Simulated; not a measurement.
# CH4Cl2OSi: vertical spin-state energies in Python

Which spin state of CH4Cl2OSi lies lowest at this geometry? Wanted for CH4Cl2OSi: vertical spin-state energies.

Computed with the Python package of the program. Level of theory: PBE0/def2-TZVP.

### 1 Starting point

Bond lengths: C1–Si2 1.768 Å, Si2–O3 1.627 Å, Si2–Cl4 2.036 Å, Si2–Cl5 2.048 Å, C1–H6 1.141 Å, C1–H7 1.132 Å, C1–H8 1.049 Å, O3–H9 0.993 Å. Angles: C1–Si2–O3 114.9°, C1–Si2–Cl4 113.7°, C1–Si2–Cl5 113.0°, O3–Si2–Cl4 104.5°, O3–Si2–Cl5 106.0°, Cl4–Si2–Cl5 103.7°, Si2–C1–H6 113.5°, Si2–C1–H7 112.2°, Si2–C1–H8 115.0°, H6–C1–H7 102.2°, H6–C1–H8 106.6°, H7–C1–H8 106.2°, Si2–O3–H9 117.3°.

The script holds or builds the structure itself.

### 2 The code

Input file spin_ch4cl2osi.py:

```python
'''Gap between spin states of CH4Cl2OSi at one geometry.'''

import dft as az

geometry_ang = [
    ('C', [-1.2212, 0.3435, 0.0736]),
    ('Si', [0.4571, -0.1509, -0.182]),
    ('O', [1.2936, -0.4601, 1.1786]),
    ('Cl', [0.6498, -1.8442, -1.2952]),
    ('Cl', [1.5519, 1.2379, -1.2153]),
    ('H', [-1.7738, 0.5915, -0.8932]),
    ('H', [-1.2987, 1.3145, 0.6502]),
    ('H', [-1.8151, -0.3513, 0.5887]),
    ('H', [2.2449, -0.7273, 1.0775]),
]
molecule = az.Crystal.molecule()
for symbol, xyz in geometry_ang:
    molecule = molecule.atom(symbol, xyz)

model = (
    molecule.calculation()
    .basis(gaussian='def2-TZVP')  # atom-centred Gaussian functions
    .functional('PBE0')
)
found = {}
for unpaired in [0, 2]:
    report = model.spin('collinear', total=unpaired).run(threads=1).report
    s = unpaired / 2
    found[unpaired] = report['free_energy_ev']
    print(f'2S+1 = {unpaired + 1}: E = {found[unpaired]:.5f} eV, <S^2> = {abs(report["mean_field"]["state"]["spin_squared"]):.3f} (pure state {s * (s + 1):.2f})')
lowest = min(found, key=found.get)
for unpaired, e in found.items():
    print(f'multiplicity {unpaired + 1}: {23.060548 * (e - found[lowest]):.1f} kcal/mol above the lowest')
```

### 3 The input behind the calls

The engine receives this input (first run):

```yaml
crystal:
  periodic: [false, false, false]
  atoms:
    - { symbol: C, position_ang: [-1.2212, 0.3435, 0.0736] }
    - { symbol: Si, position_ang: [0.4571, -0.1509, -0.182] }
    - { symbol: O, position_ang: [1.2936, -0.4601, 1.1786] }
    - { symbol: Cl, position_ang: [0.6498, -1.8442, -1.2952] }
    - { symbol: Cl, position_ang: [1.5519, 1.2379, -1.2153] }
    - { symbol: H, position_ang: [-1.7738, 0.5915, -0.8932] }
    - { symbol: H, position_ang: [-1.2987, 1.3145, 0.6502] }
    - { symbol: H, position_ang: [-1.8151, -0.3513, 0.5887] }
    - { symbol: H, position_ang: [2.2449, -0.7273, 1.0775] }
basis:
  gaussian:
    orbitals: def2-TZVP
hamiltonian:
  xc: pbe0
magnetization:
  spin_polarized: true
  initial_magnetization: 0.0
```

### 4 Launch

Launch:

```sh
$ python spin_ch4cl2osi.py
```

What it wrote:

```text
2S+1 = 1: E = -36064.23406 eV, <S^2> = 0.000 (pure state 0.00)
2S+1 = 3: E = -36056.58359 eV, <S^2> = 2.008 (pure state 2.00)
multiplicity 1: 0.0 kcal/mol above the lowest
multiplicity 3: 176.4 kcal/mol above the lowest
```

Run time: 92 s. Hardware: 1 thread of Arm Neoverse N1, shared host; peak memory 0.71 GiB.

### 5 Inputs of later runs

The engine's inputs for the other runs:

Run 2, against run 1:

```diff
@@ -20 +20 @@
-  initial_magnetization: 0.0
+  initial_magnetization: 2.0
```

### 6 What each run gave

The 2 runs, in the order started:

| run | 2S+1 | energy from run 1 (eV) | <S²> | SCF cycles | CPU time (s) |
| --- | --- | --- | --- | --- | --- |
| 1 | 1 | 0.0000 | 0.00 | 17 | 28 |
| 2 | 3 | 7.6505 | 2.01 | 46 | 64 |

### 7 What came out

| quantity | value |
| --- | --- |
| runs compared | 2 |
| lowest | run 1 (2S+1 = 1) |
| next above it by | 7.650 eV |

**Reading.** In order: multiplicity 1 (+0.00 eV) and multiplicity 3 (+7.65 eV), all at the one geometry. The geometry is a force-field or estimated start, not a minimum of this method, and the basis set is short of its limit. All parts are taken at fixed geometry, without zero-point energy.
